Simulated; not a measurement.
# MgBe2Te2O: from a guess to a relaxed structure, part 2 of 3

Where does this trial cell of MgBe2Te2O go when cell and atoms are let free?

DFT PBE, scalar-relativistic, plane waves, PAW. Earlier steps stand in the parts before.

### Step 4. Coarse relaxation, continued

The end of the coarse run is made exact in the group found at a tolerance of 0.06 Å and reduced to its primitive cell.

Contents of input.yaml:

```yaml
crystal:
  lattice:
    - [3.6823502876, 0.0, 0.0]
    - [0.0, 3.6823502876, 0.0]
    - [0.0, 0.0, 9.9401435844]
  atoms:
    - { symbol: Mg, position: [0.5, 0.5, 0.5036190044] }
    - { symbol: Be, position: [0.5, 0.0, 0.038177302] }
    - { symbol: Be, position: [0.0, 0.5, 0.038177302] }
    - { symbol: Te, position: [0.0, 0.0, 0.5994706656] }
    - { symbol: Te, position: [0.5, 0.5, 0.1977261676] }
    - { symbol: O, position: [0.0, 0.0, 0.9897916083] }
basis:
  ecutwfc: 420
kpoints:
  mp_grid: { grid: [6, 6, 2] }
hamiltonian:
  xc: pbe
scf:
  occupations: { method: gaussian, width: 0.1 }
  lower_state_search: "off"
output:
  forces: true
  stress: true
  eigenvalues: true
relax:
  adjacent_minimum: "off"
  f_tol: 0.04
  max_steps: 70
  cell: { stress_tol: 0.4 }
```

The run is started by

```bash
$ dft run input.yaml --threads 1 --pin off --max-ram 2560MiB --backend cpu --events-out ev --progress --plain --runs-dir out
```

Log:

```text
Warning: RAYON_NUM_THREADS=1 ignored (pool sized by the plan → 1); use --threads N
Engine: dft, x86_64-unknown-linux-gnu
Pseudopotentials: kind: paw
Pseudopotential: Mg, paw, valence charge 10, recommended cutoff 420 eV (normal), Mg.paw
Pseudopotential: Be, paw, valence charge 2, recommended cutoff 420 eV (normal), Be.paw
Pseudopotential: Te, paw, valence charge 16, recommended cutoff 420 eV (normal), Te.paw
Pseudopotential: O, paw, valence charge 6, recommended cutoff 420 eV (normal), O.paw
Functional definition: PBE
  parameter kappa = 0.804
  parameter beta = 0.06672455060314922
  exchange = pbe_x(kappa = kappa, mu = beta*pi^2/3)
  correlation = pbe_c(beta = beta)
Crystal: 6 atoms, lattice volume = 134.785 Å³
Basis set: ecut = 420 eV, 2657 PW (Γ), exchange–correlation on 50×50×144 points (8 copies of the dense FFT grid, shifted against one another)
Bands: 32, of which v1, the nominal top of the filled ones, is band 26 counted from 1 (25 counted from 0)
Symmetry: 8 space group operations
Space group: P4mm (ITA 99), of the structure as read, at distance tolerance 5.1e-5 Å
k-points: 20 of 72
Non-local potential: Mg, projectors of the file, l = 0: 3, l = 1: 2, l = 2: 1
Non-local potential: Be, projectors of the file, l = 0: 2, l = 1: 2, l = 2: 1
Non-local potential: Te, projectors of the file, l = 0: 2, l = 1: 2, l = 2: 2, l = 3: 2
Non-local potential: O, projectors of the file, l = 0: 2, l = 1: 2, l = 2: 1
PAW form: soft (Blöchl's): semilocal exchange-correlation on the pseudo side does not see the compensation charge
PAW one-centre angular grid: Mg, 110 points (default); XC on 64 Gauss nodes
PAW one-centre angular grid: Be, 110 points (default); XC on 64 Gauss nodes
PAW one-centre angular grid: Te, 590 points (default); XC on 64 Gauss nodes
PAW one-centre angular grid: O, 110 points (default); XC on 64 Gauss nodes
Initial density: superposition of atomic densities (neutral atoms: chi_scale 0, normalization atom), corrected by the library's trained network
Initial wavefunctions: pseudopotential atomic-orbital guess
Functional: x = pbe(κ = 0.804, μ = 0.2195149727645171), c = pbe(β = 0.06672455060314922)
SCF iter   1: F=—  HF=-16637.945938 eV  |F-HF|=—  |Δ(HF+E_count)|=         —  Δρ=5.34e-3  dr2=3.02e-1  ethr=1.77e-3  ⟨swp⟩=8.8  Hψ=3193  notcnv=0
preconditioner: auto → LDOS  [metal: Δε(μ)=0.082 eV  Ē_g=8.449 eV  σ=0.100 eV  W_gap=0.40  n_scr=26 (ndim 8)  ℏωp=15.0 eV  f_vac=0.122  D(μ)=0.92/eV (n_scr^D=2)  β→1.0]
SCF iter   2: F=—  HF=-16638.046472 eV  |F-HF|=—  |Δ(HF+E_count)|=   1.01e-1  Δρ=9.98e-3  dr2=1.08e0  ethr=5.80e-4  ⟨swp⟩=3.0  Hψ=1123  notcnv=0  defer=26  recentre
SCF iter   3: F=—  HF=-16637.898950 eV  |F-HF|=—  |Δ(HF+E_count)|=   1.48e-1  Δρ=1.85e-3  dr2=3.30e-2  ethr=5.80e-4  ⟨swp⟩=3.0  Hψ=1040  notcnv=0  defer=18
SCF iter   4: F=—  HF=-16637.895203 eV  |F-HF|=—  |Δ(HF+E_count)|=   3.75e-3  Δρ=4.60e-4  dr2=6.03e-4  ethr=6.35e-5  ⟨swp⟩=1.4  Hψ=798  notcnv=0  defer=20
SCF iter   5: F=—  HF=-16637.895172 eV  |F-HF|=—  |Δ(HF+E_count)|=   3.07e-5  Δρ=1.79e-4  dr2=4.04e-5  ethr=1.16e-6  ⟨swp⟩=2.0  Hψ=1065  notcnv=0  defer=20
SCF iter   6: F=—  HF=-16637.895249 eV  |F-HF|=—  |Δ(HF+E_count)|=   7.66e-5  Δρ=8.61e-5  dr2=1.19e-5  ethr=7.76e-8  ⟨swp⟩=2.1  Hψ=874  notcnv=0  defer=21
SCF iter   7: F=—  HF=-16637.895254 eV  |F-HF|=—  |Δ(HF+E_count)|=   5.34e-6  Δρ=2.75e-5  dr2=1.13e-6  ethr=2.28e-8  ⟨swp⟩=2.0  Hψ=854  notcnv=0  defer=21
SCF iter   8: F=—  HF=-16637.895255 eV  |F-HF|=—  |Δ(HF+E_count)|=   1.14e-6  Δρ=8.59e-6  dr2=4.29e-7  ethr=2.16e-9  ⟨swp⟩=2.1  Hψ=859  notcnv=0  defer=21
SCF iter   9: F=-16637.895256 eV  HF=-16637.895256 eV  |F-HF|=8.03e-9  |Δ(HF+E_count)|=   1.74e-7  Δρ=2.16e-6  dr2=2.28e-8  ethr=1.92e-10  ⟨swp⟩=9.2  Hψ=3165  notcnv=0
SCF 1 converged in 9 iterations: F = -16637.895256 eV  dr2 = 2.28e-8
relax step   1: F+E_penalty+E_count = -16637.89525559 eV  Δ(F+E_penalty+E_count) = +0.000e0 eV  max|allowed force component| = 4.934e-2 eV/Å  Δτ_max = 0.0000 Å  P = -0.166 GPa  Ω = 134.785 Å³  (9 SCF iters, dr2 threshold 1.00e-7 eV, accepted)
Crystal: 6 atoms, lattice volume = 135.048 Å³
Initial density: handed on by an earlier stage of this run
Initial wavefunctions: those handed on with the density
iter 1 solved again at ethr=8.08e-6 eV; its pass at ethr=3.10e-3 eV (dr2=4.20e-3 eV) is discarded
SCF iter   1: F=—  HF=-16637.896864 eV  |F-HF|=—  |Δ(HF+E_count)|=         —  Δρ=1.34e-3  dr2=4.00e-3  ethr=8.08e-6  ⟨swp⟩=2.0  Hψ=3210  notcnv=0
preconditioner: auto → LDOS  [metal: Δε(μ)=0.101 eV  Ē_g=8.453 eV  σ=0.100 eV  W_gap=0.49  n_scr=26 (ndim 8)  ℏωp=15.0 eV  f_vac=0.128  D(μ)=1.42/eV (n_scr^D=4)  β→1.0]
SCF iter   2: F=—  HF=-16637.897073 eV  |F-HF|=—  |Δ(HF+E_count)|=   2.10e-4  Δρ=8.88e-4  dr2=5.00e-3  ethr=7.69e-6  ⟨swp⟩=2.0  Hψ=1084  notcnv=0
SCF iter   3: F=—  HF=-16637.896242 eV  |F-HF|=—  |Δ(HF+E_count)|=   8.32e-4  Δρ=2.00e-4  dr2=8.17e-5  ethr=7.69e-6  ⟨swp⟩=2.0  Hψ=942  notcnv=0
SCF iter   4: F=—  HF=-16637.896261 eV  |F-HF|=—  |Δ(HF+E_count)|=   1.96e-5  Δρ=6.36e-5  dr2=5.80e-6  ethr=1.57e-7  ⟨swp⟩=2.0  Hψ=1080  notcnv=0
SCF iter   5: F=—  HF=-16637.896262 eV  |F-HF|=—  |Δ(HF+E_count)|=   5.74e-7  Δρ=2.17e-5  dr2=6.52e-7  ethr=1.11e-8  ⟨swp⟩=2.0  Hψ=1083  notcnv=0
SCF iter   6: F=-16637.896262 eV  HF=-16637.896262 eV  |F-HF|=7.06e-8  |Δ(HF+E_count)|=   3.78e-7  Δρ=6.13e-6  dr2=5.36e-8  ethr=2.93e-10  ⟨swp⟩=7.0  Hψ=2929  notcnv=0
SCF 2 converged in 6 iterations: F = -16637.896262 eV  dr2 = 5.36e-8
relax step   2: F+E_penalty+E_count = -16637.89626229 eV  Δ(F+E_penalty+E_count) = -1.007e-3 eV  max|allowed force component| = 3.652e-2 eV/Å  Δτ_max = 0.0335 Å  P = +0.052 GPa  Ω = 135.048 Å³  energy of the carried Pulay correction = -1.720e-4 eV  (6 SCF iters, dr2 threshold 1.52e-7 eV, accepted)
Initial wavefunctions: pseudopotential atomic-orbital guess (no wavefunctions were taken with the density)
iter 1 solved again at ethr=4.28e-6 eV; its pass at ethr=3.10e-3 eV (dr2=2.22e-3 eV) is discarded
SCF iter   1: F=—  HF=-16637.896156 eV  |F-HF|=—  |Δ(HF+E_count)|=         —  Δρ=7.45e-5  dr2=2.82e-7  ethr=4.28e-6  ⟨swp⟩=3.4  Hψ=4800  notcnv=0
eigensolver tolerance schedule: the retry pair's looser diagonalisation over-reported the residual by 7896.03 of it (diagonalisation noise at an unbounded share of the residual, at the tolerance the schedule requests for it); recorded, not acted on — ethr = c·dr2/N_el stays at c = 1.0e-1
preconditioner: auto → LDOS  [metal: Δε(μ)=0.102 eV  Ē_g=8.452 eV  σ=0.100 eV  W_gap=0.48  n_scr=26 (ndim 8)  ℏωp=15.0 eV  f_vac=0.128  D(μ)=1.44/eV (n_scr^D=4)  β→1.0]
SCF iter   2: F=—  HF=-16637.896575 eV  |F-HF|=—  |Δ(HF+E_count)|=   4.20e-4  Δρ=1.09e-5  dr2=1.47e-7  ethr=5.42e-10  ⟨swp⟩=3.1  Hψ=1402  notcnv=0
SCF iter   3: F=—  HF=-16637.896575 eV  |F-HF|=—  |Δ(HF+E_count)|=   3.09e-7  Δρ=6.33e-6  dr2=4.42e-8  ethr=2.83e-10  ⟨swp⟩=2.1  Hψ=1067  notcnv=0
SCF iter   4: F=-16637.896575 eV  HF=-16637.896575 eV  |F-HF|=3.15e-8  |Δ(HF+E_count)|=   2.78e-7  Δρ=1.14e-6  dr2=1.44e-9  ethr=7.38e-12  ⟨swp⟩=5.2  Hψ=3178  notcnv=0
SCF 3 converged in 4 iterations: F = -16637.896575 eV  dr2 = 1.44e-9
relax step   3: F+E_penalty+E_count = -16637.89657529 eV  Δ(F+E_penalty+E_count) = -3.130e-4 eV  max|allowed force component| = 3.651e-2 eV/Å  Δτ_max = 0.0000 Å  P = +0.055 GPa  Ω = 135.048 Å³  stress off target by 1.02e-1 GPa  SCF on the basis re-selected at this cell (its energy is not comparable with the rows above)  (4 SCF iters)
basis re-selected at this cell: Δ(F+E_penalty+E_count) = -3.130e-4 eV, ΔP = +0.003 GPa vs the last step (what re-selecting the basis moved, of the pressure what is left beyond the Pulay correction that the steps carried, after the strain that the cell walked since its last selection, with what the two solves' SCF thresholds leave and, on support functions, any second-order correction that the steps lacked; it is no measure of the basis error at this ecutwfc). This SCF's stress stands 1.02e-1 GPa from its target on what of the cell is left free (relax.cell.stress_tol is 4.00e-1 GPa) and its largest allowed force component is 3.65e-2 eV/Å (relax.f_tol is 4.00e-2 eV/Å): within both
SCF converged after 4 iterations
Free energy (F): -16637.896575 eV
Harris-Foulkes:  -16637.896575 eV  (|F-HF|=3.15e-8)
Internal energy: -16637.889399 eV  (E = F + TS)
E sigma→0 (E₀):  -16637.892987 eV
Entropy (-TS):   -0.007176 eV (-1.196 meV/atom)
Fermi energy:    6.678227 eV
--- Per-component energies (eV) ---
  E_band       = -968.962142
  E_kinetic    = 649.080937
  E_local      = -5907.331418  (includes V_loc(G=0)·N_el)
  E_nonlocal   = -468.316447
  E_hartree    = 2982.345118
  E_xc         = -389.704788
  E_vxc        = -379.967118  (∫ρ·V_xc dr)
  E_paw        = -9894.251612  (= ΣΔE_a)
  E_vpaw       = -827.119827  (= ΣTr[D̂ρ^β])
  E_aug_tail   = 0.001982  (compensation charges beyond the density's cutoff)
  E_ewald      = -3609.713171
  E_smearing   = -0.007176  (= −TS)
  E_closure    = 0.000000  (closes the sum)
  Σ components = -16637.896575   (vs F -16637.896575, Δ=0.00e0)
--- Forces (eV/Å), atoms counted from 1 ---
  atom   1  Mg    -0.00000000    -0.00000000    -0.01454170
  atom   2  Be     0.00000000     0.00000000     0.01211128
  atom   3  Be     0.00000000     0.00000000     0.01211128
  atom   4  Te     0.00000000     0.00000000     0.02296970
  atom   5  Te    -0.00000000     0.00000000    -0.03651094
  atom   6  O      0.00000000     0.00000000     0.00387289
  max |Σ_I F_I| component: 1.25e-5 eV/Å
--- Stress (GPa, compression-positive) ---
        0.031493       0.000000      -0.000000
        0.000000       0.031493      -0.000000
       -0.000000      -0.000000       0.102152
  P = ⅓ Tr σ = 0.0550 GPa (0.550 kbar)
--- Band table (eV; the first three rows and the last of 20) ---
  k-point 0: bands = ["-69.9588", "-36.7588", "-36.6893", "-36.6893", "-30.9472", "-30.9357", "-30.9357", "-30.8928", "-30.8714", "-29.6566", "-29.6509", "-29.6223", "-29.6223", "-29.6204", "-13.0723", "-6.6556", "-5.3097", "0.0334", "0.0334", "0.6885", "2.2349", "3.6920", "4.9739", "4.9739", "5.9815", "5.9815", "6.3242", "8.2951", "9.6914", "10.2940", "10.5752", "11.1944"]
  k-point 1: bands = ["-69.9588", "-36.7588", "-36.6893", "-36.6893", "-30.9472", "-30.9357", "-30.9357", "-30.8928", "-30.8714", "-29.6566", "-29.6509", "-29.6223", "-29.6223", "-29.6204", "-13.0723", "-6.6569", "-5.3068", "0.0336", "0.0336", "0.6455", "2.4346", "3.3955", "4.9716", "4.9716", "5.9847", "5.9847", "6.7856", "8.2960", "9.0542", "10.4447", "10.5478", "10.8383"]
  k-point 2: bands = ["-69.9588", "-36.7587", "-36.6901", "-36.6893", "-30.9465", "-30.9365", "-30.9356", "-30.8904", "-30.8721", "-29.6572", "-29.6485", "-29.6232", "-29.6223", "-29.6194", "-13.0556", "-6.5265", "-5.1029", "-0.3933", "0.1378", "0.9620", "2.3637", "3.7561", "3.8978", "4.2828", "4.9662", "6.1652", "6.6141", "9.0181", "9.8442", "10.4119", "10.6539", "11.1308"]
  k-point 19: bands = ["-69.9586", "-36.7583", "-36.6923", "-36.6923", "-30.9410", "-30.9386", "-30.9386", "-30.8774", "-30.8734", "-29.6630", "-29.6314", "-29.6251", "-29.6251", "-29.6135", "-12.9787", "-5.1713", "-3.3461", "-0.7118", "-0.7118", "1.7564", "1.9652", "1.9652", "2.0849", "2.4902", "2.4902", "5.5794", "6.7628", "8.5984", "9.0650", "9.0650", "9.1693", "11.0866"]
--- Relaxed structure (2 steps of the walk, 2 accepted, 1 SCFs on fresh bases) ---
  F+E_penalty+E_count = -16637.89657529 eV   max|allowed force component| = 3.651e-2 eV/Å   (the final SCF, on the basis selected at the relaxed cell)
  cell:  # Å, volume = 135.0484 Å³
    - [3.6771451366434706, -3.457997232269958e-35, 0.0]
    - [-3.457997232269958e-35, 3.6771451366434706, 0.0]
    - [0.0, 0.0, 9.987757580625276]
  atoms:
    - { symbol: Mg, position: [0.5, 0.5, 0.5031234676866655] }
    - { symbol: Be, position: [0.5, 0.0, 0.03903721938086643] }
    - { symbol: Be, position: [-4.35847079982369e-35, 0.5, 0.03903721938086643] }
    - { symbol: Te, position: [8.71694159964738e-35, 0.0, 0.5960964520810726] }
    - { symbol: Te, position: [0.5, 0.5, 0.19850109262131982] }
    - { symbol: O, position: [-4.35847079982369e-35, 0.0, 0.9911665987492086] }
```

Wall time 23 s (1 thread of Intel Xeon at 2.70GHz, shared host); peak memory 0.42 GiB.

Relaxation path:

| step | E - E(step 1) (eV/cell) | largest force component (eV/Å) | pressure (GPa) | volume (Å³) |
| --- | --- | --- | --- | --- |
| 1 | 0.0000 | 0.0493 | -0.17 | 134.79 |
| 2 | -0.0010 | 0.0365 | 0.05 | 135.05 |
| 3 | -0.0013 | 0.0365 | 0.06 | 135.05 |

Step 1 is the start. Step 3 repeats the geometry before it on a plane-wave basis chosen anew for that cell, so its energy need not be comparable with the rows above.

|  | before | after | change |
| --- | --- | --- | --- |
| a (Å) | 3.682 | 3.677 | -0.1 % |
| b (Å) | 3.682 | 3.677 | -0.1 % |
| c (Å) | 9.940 | 9.988 | +0.5 % |
| volume (Å³/atom) | 22.46 | 22.51 | +0.2 % |
| shortest distance (Å) | 1.903 | 1.900 | -0.2 % |
| space group (0.01 Å) | P4mm | P4mm | same |

The run keeps the 8 symmetry operations of the start, so it could not have lowered the symmetry.

(Continued in part 3 of 3.)
